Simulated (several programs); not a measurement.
**InGaAs2 (ordering on zincblende) from semi-empirical methods to plane-wave DFT**

An ordered 4-atom cell of InGaAs2 on the zincblende lattice (P-4m2), relaxed with r2SCAN in the unnamed code, was computed with several methods. Space group P-4m2 (No. 115), tetragonal; conventional cell a = 4.156 Å, c = 5.914 Å, 25.53 Å³ an atom. Ga is surrounded by 4 As at 2.48 Å; As is surrounded by 2 Ga at 2.48 Å and 2 In at 2.62 Å; In is surrounded by 4 As at 2.62 Å. The structure was generated, not taken from experiment, and needn't be the ground state; spin polarisation is off.

```cif
data_structure
_symmetry_space_group_name_H-M 'P-4m2'
_symmetry_Int_Tables_number 115
_cell_length_a 4.1560
_cell_length_b 4.1560
_cell_length_c 5.9135
_cell_angle_alpha 90.000
_cell_angle_beta 90.000
_cell_angle_gamma 90.000
_cell_volume 102.14
loop_
_atom_site_label
_atom_site_type_symbol
_atom_site_symmetry_multiplicity
_atom_site_Wyckoff_symbol
_atom_site_fract_x
_atom_site_fract_y
_atom_site_fract_z
_atom_site_occupancy
Ga1 Ga 1 a 0.00000 0.00000 0.00000 1
As1 As 2 g 0.00000 0.50000 0.23007 1
In1 In 1 c 0.50000 0.50000 0.50000 1
```

Gaps and times are for a single point on this cell; volume and bulk modulus come from each method's own relaxation or energy curve at fixed shape, which is too stiff where a cell has free coordinates or axes. Times are rough, from shared hosts (Arm Neoverse V1). A double dagger marks a value from a curve with shape and coordinates held. PM6 (MOPAC), PM7 (MOPAC), GFN2-xTB (tblite) treat a cluster of cells at its zone centre, which samples few k points: where these miss a band edge, the gap comes out too large for that reason alone. Gaps from k meshes are read at a limited set of points (mesh, symmetry points, PBE's band edges), so each method's own least gap may be somewhat smaller. xTB and the PM methods were fitted mostly to molecules, and can miss a solid's gap by electronvolts. Minimal bases can be far off for gaps. 

```
                              method              kind  gap (eV)  own volume (Å³/atom)  bulk modulus (GPa)  atoms computed  processor time
light PBE (260 eV and a coarse mesh)  light plane-wave         0                     –                   –               4           2.5 s
                         PM6 (MOPAC)    semi-empirical      3.51                     –                   –         cluster               –
                         PM7 (MOPAC)    semi-empirical      5.83                25.44‡                 99‡         cluster               –
                   GFN2-xTB (tblite)     tight binding      0.23                     –                   –         cluster               –
                      PBE/SZV (CP2K)       small basis    0.11 d                     –                   –               4               –
              PBE/single zeta (GPAW)       small basis         0                     –                   –               4               –
                                 PBE         semilocal         0                 26.59                 54‡               4               –
                     PBE/DZVP (CP2K)       small basis         0                     –                   –               4               –
                              r2SCAN         semilocal    0.30 d                 25.53                 64‡               4               –
                             PBE+SOC         semilocal    0.09 d                     –                   –               4               –
                               HSE06            hybrid    0.66 d                     –                   –               4               –
```

Against HSE06 (0.66 eV) and with closed or daggered gaps left aside, the nearest gap at the points sampled is that of r2SCAN (-0.36 eV) and the farthest that of PM7 (MOPAC) (+5.17 eV). HSE06 is only a yardstick of convenience, and nearness to it can be luck.

Volumes against r2SCAN's: PBE +4.1 %.

Runs without a result: GFN1-xTB (tblite) (single point).

With PBE the bands overlap or touch, or nearly. Semilocal functionals can close a real gap, so this doesn't show a metal; small gaps of other methods may in turn close between the points read or with spin-orbit coupling, and the solid may be a semimetal.

Only the rows marked +SOC include spin-orbit coupling.
